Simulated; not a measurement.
# BeZn2S2O: one candidate of a structure search, part 3 of 3

Where does this trial cell of BeZn2S2O go when cell and atoms are let free?

DFT PBE, scalar-relativistic, plane waves, PAW.

### 6 Full relaxation

The end of the coarse run is made exact in the group found at a tolerance of 0.06 Å and reduced to its primitive cell.

File input.yaml:

```yaml
crystal:
  lattice:
    - [-2.1388254735, 2.1388254735, 6.0696939454]
    - [2.1388254735, -2.1388254735, 6.0696939454]
    - [2.1388254735, 2.1388254735, -6.0696939454]
  atoms:
    - { symbol: Be, position: [0.0, 0.0, 0.0] }
    - { symbol: Zn, position: [0.3461464755, 0.3461464755, 0.0] }
    - { symbol: Zn, position: [0.6538535245, 0.6538535245, 0.0] }
    - { symbol: S, position: [0.75, 0.25, 0.5] }
    - { symbol: S, position: [0.25, 0.75, 0.5] }
    - { symbol: O, position: [0.5, 0.5, 0.0] }
basis:
  ecutwfc: 420
kpoints:
  mp_grid: { grid: [12, 12, 12] }
hamiltonian:
  xc: pbe
scf:
  occupations: { method: gaussian, width: 0.1 }
output:
  forces: true
  stress: true
  eigenvalues: true
  write_density: true
  write_potential: true
  elf: true
  volumetric_format: npy
relax:
  adjacent_minimum: "off"
  f_tol: 0.01
  max_steps: 80
  cell: { stress_tol: 0.05 }
```

Started as:

```console
$ dft run input.yaml --threads 1 --pin off --max-ram 2560MiB --backend cpu --events-out ev --progress --plain --runs-dir out
```

Log:

```text
Warning: RAYON_NUM_THREADS=1 ignored (pool sized by the plan → 1); use --threads N
Engine: dft, x86_64-unknown-linux-gnu
Pseudopotentials: kind: paw
Pseudopotential: Be, paw, valence charge 2, recommended cutoff 420 eV (normal), Be.paw
Pseudopotential: Zn, paw, valence charge 12, recommended cutoff 420 eV (normal), Zn.paw
Pseudopotential: S, paw, valence charge 6, recommended cutoff 420 eV (normal), S.paw
Pseudopotential: O, paw, valence charge 6, recommended cutoff 420 eV (normal), O.paw
Functional definition: PBE
  parameter kappa = 0.804
  parameter beta = 0.06672455060314922
  exchange = pbe_x(kappa = kappa, mu = beta*pi^2/3)
  correlation = pbe_c(beta = beta)
Crystal: 6 atoms, lattice volume = 111.065 Å³
Basis set: ecut = 420 eV, 2173 PW (Γ), exchange–correlation on 96×96×96 points (8 copies of the dense FFT grid, shifted against one another)
Bands: 28, of which v1, the nominal top of the filled ones, is band 22 counted from 1 (21 counted from 0)
Symmetry: 16 space group operations
Space group: I4/mmm (ITA 139), of the structure as read, at distance tolerance 4.8e-5 Å
k-points: 163 of 1728
Non-local potential: Be, projectors of the file, l = 0: 2, l = 1: 2, l = 2: 1
Non-local potential: Zn, projectors of the file, l = 0: 2, l = 1: 2, l = 2: 3, l = 3: 1
Non-local potential: S, projectors of the file, l = 0: 2, l = 1: 2, l = 2: 2
Non-local potential: O, projectors of the file, l = 0: 2, l = 1: 2, l = 2: 1
PAW form: soft (Blöchl's): semilocal exchange-correlation on the pseudo side does not see the compensation charge
PAW one-centre angular grid: Be, 110 points (default); XC on 64 Gauss nodes
PAW one-centre angular grid: Zn, 590 points (default); XC on 64 Gauss nodes
PAW one-centre angular grid: S, 110 points (default); XC on 64 Gauss nodes
PAW one-centre angular grid: O, 110 points (default); XC on 64 Gauss nodes
Initial density: superposition of atomic densities (neutral atoms: chi_scale 0, normalization atom), corrected by the library's trained network
Initial wavefunctions: pseudopotential atomic-orbital guess
Functional: x = pbe(κ = 0.804, μ = 0.2195149727645171), c = pbe(β = 0.06672455060314922)
SCF iter   1: F=—  HF=-9098.850505 eV  |F-HF|=—  |Δ(HF+E_count)|=         —  Δρ=7.38e-3  dr2=1.27e-1  ethr=1.77e-3  ⟨swp⟩=6.5  Hψ=20755  notcnv=0
preconditioner: auto → Kerker (q_TF=auto, 2.338 Å⁻¹)  [metal: Δε(μ)=0.003 eV  Ē_g=9.029 eV  σ=0.100 eV  W_gap=0.02  n_scr=32 (ndim 8)  ℏωp=23.4 eV  f_vac=0.002  D(μ)=4.25/eV (n_scr^D=32)]
SCF iter   2: F=—  HF=-9098.842170 eV  |F-HF|=—  |Δ(HF+E_count)|=   8.33e-3  Δρ=3.72e-3  dr2=4.19e-2  ethr=2.89e-4  ⟨swp⟩=1.0  Hψ=5868  notcnv=0
SCF iter   3: F=—  HF=-9098.838536 eV  |F-HF|=—  |Δ(HF+E_count)|=   3.63e-3  Δρ=1.14e-3  dr2=1.74e-3  ethr=9.53e-5  ⟨swp⟩=1.0  Hψ=4388  notcnv=0
SCF iter   4: F=—  HF=-9098.838178 eV  |F-HF|=—  |Δ(HF+E_count)|=   3.58e-4  Δρ=7.55e-4  dr2=6.44e-4  ethr=3.96e-6  ⟨swp⟩=2.0  Hψ=7352  notcnv=0
SCF iter   5: F=—  HF=-9098.837966 eV  |F-HF|=—  |Δ(HF+E_count)|=   2.12e-4  Δρ=2.43e-4  dr2=8.52e-5  ethr=1.46e-6  ⟨swp⟩=2.4  Hψ=7830  notcnv=0
SCF iter   6: F=—  HF=-9098.837862 eV  |F-HF|=—  |Δ(HF+E_count)|=   1.04e-4  Δρ=1.60e-4  dr2=3.19e-5  ethr=1.94e-7  ⟨swp⟩=2.1  Hψ=5519  notcnv=0
SCF iter   7: F=—  HF=-9098.837862 eV  |F-HF|=—  |Δ(HF+E_count)|=   3.74e-7  Δρ=2.95e-5  dr2=1.40e-6  ethr=7.25e-8  ⟨swp⟩=2.0  Hψ=5480  notcnv=0
SCF iter   8: F=—  HF=-9098.837863 eV  |F-HF|=—  |Δ(HF+E_count)|=   8.21e-7  Δρ=8.68e-6  dr2=1.32e-7  ethr=3.18e-9  ⟨swp⟩=2.0  Hψ=6034  notcnv=0
SCF iter   9: F=-9098.837863 eV  HF=-9098.837863 eV  |F-HF|=9.96e-9  |Δ(HF+E_count)|=   8.59e-8  Δρ=2.93e-6  dr2=1.12e-8  ethr=2.27e-10  ⟨swp⟩=11.3  Hψ=30315  notcnv=0
SCF 1 converged in 9 iterations: F = -9098.837863 eV  dr2 = 1.12e-8
relax step   1: F+E_penalty+E_count = -9098.83786286 eV  Δ(F+E_penalty+E_count) = +0.000e0 eV  max|allowed force component| = 1.837e-2 eV/Å  Δτ_max = 0.0000 Å  P = +0.156 GPa  Ω = 111.065 Å³  (9 SCF iters, dr2 threshold 1.00e-7 eV, accepted)
Crystal: 6 atoms, lattice volume = 111.211 Å³
Initial density: handed on by an earlier stage of this run
Initial wavefunctions: those handed on with the density
iter 1 solved again at ethr=7.71e-7 eV; its pass at ethr=3.10e-3 eV (dr2=3.39e-4 eV) is discarded
SCF iter   1: F=—  HF=-9098.838024 eV  |F-HF|=—  |Δ(HF+E_count)|=         —  Δρ=3.15e-4  dr2=3.37e-4  ethr=7.71e-7  ⟨swp⟩=1.1  Hψ=18356  notcnv=0
preconditioner: auto → Kerker (q_TF=auto, 2.338 Å⁻¹)  [metal: Δε(μ)=0.007 eV  Ē_g=9.075 eV  σ=0.100 eV  W_gap=0.04  n_scr=32 (ndim 8)  ℏωp=23.4 eV  f_vac=0.000  D(μ)=4.53/eV (n_scr^D=32)]
SCF iter   2: F=—  HF=-9098.838003 eV  |F-HF|=—  |Δ(HF+E_count)|=   2.08e-5  Δρ=1.63e-4  dr2=1.06e-4  ethr=7.65e-7  ⟨swp⟩=1.0  Hψ=4564  notcnv=0
SCF iter   3: F=—  HF=-9098.837993 eV  |F-HF|=—  |Δ(HF+E_count)|=   9.85e-6  Δρ=3.00e-5  dr2=2.44e-6  ethr=2.41e-7  ⟨swp⟩=1.0  Hψ=4564  notcnv=0
SCF iter   4: F=—  HF=-9098.837881 eV  |F-HF|=—  |Δ(HF+E_count)|=   1.12e-4  Δρ=3.05e-5  dr2=5.64e-7  ethr=5.55e-9  ⟨swp⟩=2.0  Hψ=7980  notcnv=0
iter 5 did not close the SCF: its close was put off for the readings that it lacked (scf_convergence_deferred on its scf_iter line)
SCF iter   5: F=-9098.837880 eV  HF=-9098.837880 eV  |F-HF|=3.71e-9  |Δ(HF+E_count)|=   3.87e-7  Δρ=5.40e-6  dr2=3.55e-8  ethr=1.28e-9  ⟨swp⟩=2.0  Hψ=7490  notcnv=0
SCF iter   6: F=-9098.837880 eV  HF=-9098.837880 eV  |F-HF|=1.29e-9  |Δ(HF+E_count)|=   8.53e-9  Δρ=1.82e-6  dr2=6.80e-9  ethr=8.08e-11  ⟨swp⟩=5.1  Hψ=27401  notcnv=0
SCF 2 converged in 6 iterations: F = -9098.837880 eV  dr2 = 6.80e-9
relax step   2: F+E_penalty+E_count = -9098.83788030 eV  Δ(F+E_penalty+E_count) = -1.744e-5 eV  max|allowed force component| = 1.276e-2 eV/Å  Δτ_max = 0.0015 Å  P = +0.064 GPa  Ω = 111.211 Å³  energy of the carried Pulay correction = -1.501e-4 eV  (6 SCF iters, dr2 threshold 9.90e-8 eV, accepted)
Crystal: 6 atoms, lattice volume = 111.315 Å³
iter 1 solved again at ethr=2.09e-6 eV; its pass at ethr=3.10e-3 eV (dr2=9.21e-4 eV) is discarded
SCF iter   1: F=—  HF=-9098.838057 eV  |F-HF|=—  |Δ(HF+E_count)|=         —  Δρ=5.34e-4  dr2=9.03e-4  ethr=2.09e-6  ⟨swp⟩=2.2  Hψ=21509  notcnv=0
preconditioner: auto → Kerker (q_TF=auto, 2.337 Å⁻¹)  [metal: Δε(μ)=0.003 eV  Ē_g=9.073 eV  σ=0.100 eV  W_gap=0.02  n_scr=32 (ndim 8)  ℏωp=23.3 eV  f_vac=0.000  D(μ)=4.54/eV (n_scr^D=32)]
SCF iter   2: F=—  HF=-9098.837991 eV  |F-HF|=—  |Δ(HF+E_count)|=   6.56e-5  Δρ=2.73e-4  dr2=2.87e-4  ethr=2.05e-6  ⟨swp⟩=1.0  Hψ=4564  notcnv=0
SCF iter   3: F=—  HF=-9098.837964 eV  |F-HF|=—  |Δ(HF+E_count)|=   2.70e-5  Δρ=6.00e-5  dr2=7.87e-6  ethr=6.51e-7  ⟨swp⟩=1.0  Hψ=4564  notcnv=0
SCF iter   4: F=—  HF=-9098.837856 eV  |F-HF|=—  |Δ(HF+E_count)|=   1.08e-4  Δρ=6.01e-5  dr2=3.53e-6  ethr=1.79e-8  ⟨swp⟩=2.0  Hψ=7558  notcnv=0
SCF iter   5: F=—  HF=-9098.837854 eV  |F-HF|=—  |Δ(HF+E_count)|=   1.56e-6  Δρ=1.14e-5  dr2=1.52e-7  ethr=8.03e-9  ⟨swp⟩=2.0  Hψ=6743  notcnv=0
SCF iter   6: F=—  HF=-9098.837854 eV  |F-HF|=—  |Δ(HF+E_count)|=   5.05e-8  Δρ=6.75e-6  dr2=4.41e-8  ethr=4.84e-11  ⟨swp⟩=8.6  Hψ=30425  notcnv=0
SCF iter   7: F=-9098.837854 eV  HF=-9098.837854 eV  |F-HF|=3.40e-10  |Δ(HF+E_count)|=   9.28e-9  Δρ=1.59e-6  dr2=5.66e-9  ethr=4.84e-11  ⟨swp⟩=7.0  Hψ=26084  notcnv=0
SCF 3 converged in 7 iterations: F = -9098.837854 eV  dr2 = 5.66e-9
relax step   3: F+E_penalty+E_count = -9098.83785438 eV  Δ(F+E_penalty+E_count) = +2.592e-5 eV  max|allowed force component| = 4.109e-3 eV/Å  Δτ_max = 0.0029 Å  P = -0.009 GPa  Ω = 111.315 Å³  energy of the carried Pulay correction = -2.570e-4 eV  (7 SCF iters, dr2 threshold 2.13e-8 eV, accepted)
Initial wavefunctions: pseudopotential atomic-orbital guess (no wavefunctions were taken with the density)
iter 1 solved again at ethr=4.98e-7 eV; its pass at ethr=3.10e-3 eV (dr2=2.19e-4 eV) is discarded
SCF iter   1: F=—  HF=-9098.838138 eV  |F-HF|=—  |Δ(HF+E_count)|=         —  Δρ=6.21e-5  dr2=1.38e-7  ethr=4.98e-7  ⟨swp⟩=3.0  Hψ=31662  notcnv=0
eigensolver tolerance schedule: the retry pair's looser diagonalisation over-reported the residual by 1584.94 of it (diagonalisation noise at 0.34 of the residual, at the tolerance the schedule requests for it); recorded, not acted on — ethr = c·dr2/N_el stays at c = 1.0e-1
preconditioner: auto → Kerker (q_TF=auto, 2.337 Å⁻¹)  [metal: Δε(μ)=0.004 eV  Ē_g=9.074 eV  σ=0.100 eV  W_gap=0.02  n_scr=32 (ndim 8)  ℏωp=23.3 eV  f_vac=0.000  D(μ)=4.53/eV (n_scr^D=32)]
SCF iter   2: F=—  HF=-9098.838088 eV  |F-HF|=—  |Δ(HF+E_count)|=   4.99e-5  Δρ=3.14e-5  dr2=3.85e-8  ethr=3.14e-10  ⟨swp⟩=2.5  Hψ=8399  notcnv=0
SCF iter   3: F=—  HF=-9098.838107 eV  |F-HF|=—  |Δ(HF+E_count)|=   1.89e-5  Δρ=4.41e-6  dr2=2.12e-9  ethr=8.74e-11  ⟨swp⟩=2.0  Hψ=5938  notcnv=0
SCF iter   4: F=—  HF=-9098.838107 eV  |F-HF|=—  |Δ(HF+E_count)|=   3.52e-7  Δρ=6.45e-7  dr2=5.82e-10  ethr=4.81e-12  ⟨swp⟩=2.2  Hψ=7613  notcnv=0
SCF iter   5: F=—  HF=-9098.838107 eV  |F-HF|=—  |Δ(HF+E_count)|=  7.20e-10  Δρ=4.38e-7  dr2=2.07e-10  ethr=1.32e-12  ⟨swp⟩=2.0  Hψ=7475  notcnv=0
SCF iter   6: F=-9098.838107 eV  HF=-9098.838107 eV  |F-HF|=3.46e-11  |Δ(HF+E_count)|=  1.36e-10  Δρ=2.15e-7  dr2=5.30e-11  ethr=1.00e-12  ⟨swp⟩=4.9  Hψ=23090  notcnv=0
SCF 4 converged in 6 iterations: F = -9098.838107 eV  dr2 = 5.30e-11
relax step   4: F+E_penalty+E_count = -9098.83810694 eV  Δ(F+E_penalty+E_count) = -2.526e-4 eV  max|allowed force component| = 3.919e-3 eV/Å  Δτ_max = 0.0000 Å  P = -0.006 GPa  Ω = 111.315 Å³  stress off target by 2.26e-2 GPa  SCF on the basis re-selected at this cell (its energy is not comparable with the rows above)  (6 SCF iters)
basis re-selected at this cell: Δ(F+E_penalty+E_count) = -2.526e-4 eV, ΔP = +0.002 GPa vs the last step (what re-selecting the basis moved, of the pressure what is left beyond the Pulay correction that the steps carried, after the strain that the cell walked since its last selection, with what the two solves' SCF thresholds leave and, on support functions, any second-order correction that the steps lacked; it is no measure of the basis error at this ecutwfc). This SCF's stress stands 2.26e-2 GPa from its target on what of the cell is left free (relax.cell.stress_tol is 5.00e-2 GPa) and its largest allowed force component is 3.92e-3 eV/Å (relax.f_tol is 1.00e-2 eV/Å): within both
SCF converged after 6 iterations
Free energy (F): -9098.838107 eV
Harris-Foulkes:  -9098.838107 eV  (|F-HF|=3.46e-11)
Internal energy: -9098.815465 eV  (E = F + TS)
E sigma→0 (E₀):  -9098.826786 eV
Entropy (-TS):   -0.022642 eV (-3.774 meV/atom)
Fermi energy:    4.983761 eV
--- Per-component energies (eV) ---
  E_band       = -43.996037
  E_kinetic    = 656.553407
  E_local      = -5207.764738  (includes V_loc(G=0)·N_el)
  E_nonlocal   = 1342.694979
  E_hartree    = 2196.145361
  E_xc         = -555.313412
  E_vxc        = -384.951136  (∫ρ·V_xc dr)
  E_paw        = -5075.013162  (= ΣΔE_a)
  E_vpaw       = -842.820732  (= ΣTr[D̂ρ^β])
  E_aug_tail   = 0.001672  (compensation charges beyond the density's cutoff)
  E_ewald      = -2456.119572
  E_smearing   = -0.022642  (= −TS)
  E_closure    = -0.000000  (closes the sum)
  Σ components = -9098.838107   (vs F -9098.838107, Δ=0.00e0)
--- Forces (eV/Å), atoms counted from 1 ---
  atom   1  Be     0.00000000     0.00000000     0.00000000
  atom   2  Zn     0.00000000    -0.00000000     0.00391925
  atom   3  Zn    -0.00000000     0.00000000    -0.00391925
  atom   4  S     -0.00000000     0.00000000     0.00000000
  atom   5  S     -0.00000000     0.00000000     0.00000000
  atom   6  O      0.00000000     0.00000000    -0.00000000
  max |Σ_I F_I| component: 3.12e-17 eV/Å
--- Stress (GPa, compression-positive) ---
        0.001823       0.000000       0.000000
        0.000000       0.001823       0.000000
        0.000000       0.000000      -0.022596
  P = ⅓ Tr σ = -0.0063 GPa (-0.063 kbar)
--- Band table (eV; the first three rows and the last of 163) ---
  k-point 0: bands = ["-12.2805", "-9.1378", "-6.4115", "-2.1775", "-1.8588", "-1.8588", "-1.6464", "-1.4668", "-1.4668", "-1.3334", "-1.2407", "-0.9817", "-0.9585", "-0.8002", "1.1581", "1.1581", "2.9011", "2.9011", "3.2935", "3.3932", "4.2717", "5.0010", "5.0010", "6.1102", "8.7409", "8.7409", "8.8025", "9.0586"]
  k-point 1: bands = ["-12.2770", "-9.0641", "-6.5217", "-2.1844", "-1.8607", "-1.8115", "-1.6405", "-1.4903", "-1.4619", "-1.3261", "-1.2416", "-0.9557", "-0.9192", "-0.8218", "0.9944", "1.4042", "2.6599", "2.7853", "3.3602", "3.4721", "4.1876", "4.5152", "5.0722", "6.4836", "8.2191", "8.8210", "9.0276", "9.4088"]
  k-point 2: bands = ["-12.2675", "-8.8501", "-6.7946", "-2.2103", "-1.8603", "-1.7097", "-1.6216", "-1.5482", "-1.4498", "-1.3149", "-1.2444", "-0.9495", "-0.8713", "-0.7702", "0.6836", "2.1016", "2.2793", "2.4737", "2.8282", "3.2581", "4.0220", "4.5164", "5.2502", "7.3892", "7.5357", "8.9133", "8.9817", "9.9401"]
  k-point 162: bands = ["-12.2675", "-9.1779", "-6.4137", "-2.1299", "-1.9337", "-1.9337", "-1.6593", "-1.6388", "-1.3304", "-1.3100", "-1.3100", "-1.2436", "-0.8028", "0.6995", "0.7966", "0.7966", "1.4024", "3.4799", "3.4799", "4.1799", "4.3177", "4.8071", "4.8071", "6.7779", "7.1756", "9.3033", "9.3033", "9.9069"]
--- Relaxed structure (3 steps of the walk, 3 accepted, 1 SCFs on fresh bases) ---
  F+E_penalty+E_count = -9098.83810694 eV   max|allowed force component| = 3.919e-3 eV/Å   (the final SCF, on the basis selected at the relaxed cell)
  cell:  # Å, volume = 111.3152 Å³
    - [-2.1384275238443333, 2.1384275238443333, 6.085627414645116]
    - [2.1384275238443333, -2.1384275238443333, 6.085627414645116]
    - [2.1384275238443333, 2.1384275238443333, -6.085627414645116]
  atoms:
    - { symbol: Be, position: [-4.9930899606262706e-36, 8.851186156430166e-35, 7.955248853876314e-35] }
    - { symbol: Zn, position: [0.34651129016984206, 0.34651129016984206, -2.0650322023840073e-35] }
    - { symbol: Zn, position: [0.653488709830158, 0.653488709830158, -1.670214961044671e-35] }
    - { symbol: S, position: [0.75, 0.25, 0.5] }
    - { symbol: S, position: [0.25, 0.75, 0.5] }
    - { symbol: O, position: [0.5, 0.5, 9.814928095781355e-36] }
```

Wall time 3 min (1 thread of Intel Xeon at 2.70GHz, shared host); peak memory 0.77 GiB.

Step by step:

| step | energy from step 1 (eV/cell) | largest force component (eV/Å) | pressure (GPa) | volume (Å³) |
| --- | --- | --- | --- | --- |
| 1 | 0.0000 | 0.0184 | 0.16 | 111.07 |
| 2 | 0.0000 | 0.0128 | 0.06 | 111.21 |
| 3 | 0.0000 | 0.0041 | -0.01 | 111.32 |
| 4 | -0.0002 | 0.0039 | -0.01 | 111.32 |

Step 1 is the start. Step 4 repeats the geometry before it on a plane-wave basis chosen anew for that cell, so its energy need not be comparable with the rows above.

Lengths and angles in the start's conventional setting:

|  | before | after | change |
| --- | --- | --- | --- |
| a (Å) | 4.278 | 4.277 | 0.0 % |
| b (Å) | 4.278 | 4.277 | 0.0 % |
| c (Å) | 12.139 | 12.171 | +0.3 % |
| volume (Å³/atom) | 18.51 | 18.55 | +0.2 % |
| shortest distance (Å) | 1.868 | 1.868 | 0.0 % |
| space group (0.01 Å) | I4/mmm | I4/mmm | same |

Forces and stress were held to the start's 16 operations: a distortion of lower symmetry was not tested.

The maps below are laid out on this run's own conventional cell (a, b, c = 4.277, 4.277, 12.171 Å).

Density in a lattice plane of the grid's cell (edges 4.28 and 12.17 Å, at 0.000 of the third edge), which holds Be and Zn and S and O.

Ten even steps from '0' (0.02 e/Å³) to '9' (43.03 e/Å³):
```
00000000
00000000
00000000
00000000
00000000
00000000
90000000
00000000
00000000
10000000
00000000
00000000
90000000
00000000
00000000
00000000
00000000
00000000
00000000
00000000
```
Columns run along the first of these edges and rows up along the second, over one cell in 8 and 20 even steps from the bottom left corner. Atoms in the plane (fractional): Be at (0.00, 0.00), Zn at (0.00, 0.35), Zn at (0.00, 0.65), S at (0.50, 0.75), S at (0.50, 0.25), O at (0.00, 0.50).

ELF in the same plane.

Ten even steps from ' ' (0.00) to '@' (0.90):
```
##@@**      **@@
##++..  ..  ..++
    ::**%%**::  
  ..**@@@@@@**..
..::####  ####::
  ..++@@@@@@++..
    ..**%%**..  
  ....  ..  ....
@@##--      --##
::%%++      ++%%
@@##--      --##
  ....  ..  ....
    ..**%%**..  
  ..++@@@@@@++..
..::####  ####::
  ..**@@@@@@**..
    ::**%%**::  
##++..  ..  ..++
##@@**      **@@
  **%%..  ..%%**
```
Columns run along the first of these edges and rows up along the second, over one cell in 8 and 20 even steps from the bottom left corner. Atoms in the plane (fractional): Be at (0.00, 0.00), Zn at (0.00, 0.35), Zn at (0.00, 0.65), S at (0.50, 0.75), S at (0.50, 0.25), O at (0.00, 0.50).

Both are smooth fields of the valence electrons: close to the nuclei they are not physical.

Maxima of ELF outside the ion cores: 0.92 in the shell around Be, 0.8 Å from Be; 0.89 on the S–Zn line, 0.8 Å from S; 0.83 in the shell around O, 0.6 Å from O.

### 7 Variant: mp_grid.shift [0.5, 0.5, 0.5]

File input.yaml:

```yaml
crystal:
  lattice:
    - [-2.1384275238, 2.1384275238, 6.0856274146]
    - [2.1384275238, -2.1384275238, 6.0856274146]
    - [2.1384275238, 2.1384275238, -6.0856274146]
  atoms:
    - { symbol: Be, position: [0.0, 0.0, 0.0] }
    - { symbol: Zn, position: [0.3465112902, 0.3465112902, 0.0] }
    - { symbol: Zn, position: [0.6534887098, 0.6534887098, 0.0] }
    - { symbol: S, position: [0.75, 0.25, 0.5] }
    - { symbol: S, position: [0.25, 0.75, 0.5] }
    - { symbol: O, position: [0.5, 0.5, 0.0] }
basis:
  ecutwfc: 420
kpoints:
  mp_grid: { grid: [12, 12, 12], shift: [0.5, 0.5, 0.5] }
hamiltonian:
  xc: pbe
scf:
  occupations: { method: gaussian, width: 0.1 }
output:
  forces: true
  eigenvalues: true
  stress: true
```

Started as:

```console
$ dft run input.yaml --threads 1 --pin off --max-ram 2560MiB --backend cpu --events-out ev --progress --plain --runs-dir out
```

Log (excerpt; [...] marks lines left out):

```text
Warning: RAYON_NUM_THREADS=1 ignored (pool sized by the plan → 1); use --threads N
[...]
[... 5 set-up lines as earlier in the session ...]
[...]
  atom   3  Zn    -0.00000000     0.00000000    -0.00392669
  atom   4  S      0.00000000    -0.00000000     0.00000000
  atom   5  S      0.00000000     0.00000000     0.00000000
  atom   6  O     -0.00000000     0.00000000    -0.00000000
[...]
--- Stress (GPa, compression-positive) ---
        0.001976       0.000000       0.000000
        0.000000       0.001976       0.000000
        0.000000       0.000000      -0.022404
  P = ⅓ Tr σ = -0.0062 GPa (-0.062 kbar)
--- Band table (eV; the first three rows and the last of 159) ---
[... band rows left out ...]
[...]
```

It took 37 s on 1 thread of Intel Xeon at 2.70GHz, shared host; peak memory 0.65 GiB.

```tsv
run	ending	energy change	pressure (GPa)	gap (eV)	force (eV/Å)	cycles	time
step 6	converged	0	0.0	0.00	0.00	-	3 min
variant	converged	0.0 meV/atom	0.0	0.00	0.00	9	37 s
```

Changing the k-point mesh leaves the energy as it was (0.0 meV/atom).

### 8 Results

This closing draws on all 3 parts. Changes of volume or cell count from the first structure of part 1.

| quantity | value |
| --- | --- |
| symmetry at the end (tolerance 0.05 Å) | space group I4/mmm (No. 139) |
| conventional cell | a = 4.277 Å, b = 4.277 Å, c = 12.171 Å, α = 90.00°, β = 90.00°, γ = 90.00° |
| volume | 18.55 Å³/atom |
| energy over the elements (uncorrected; H, N, O, F and Cl as molecules) | +0.18 eV/atom |
| gap on the mesh | none (metal) |

The space group I4/mmm (No. 139) is kept, and the volume per atom grows by 33.7 % from the first guess. With a positive formation energy it can't be a ground state. No finished test with a distortion of lower symmetry is shown, so the end may be a saddle point. A spin-polarised run here lost its starting moments, which speaks against magnetism, though one start doesn't rule it out. Other magnetic orders were not searched.
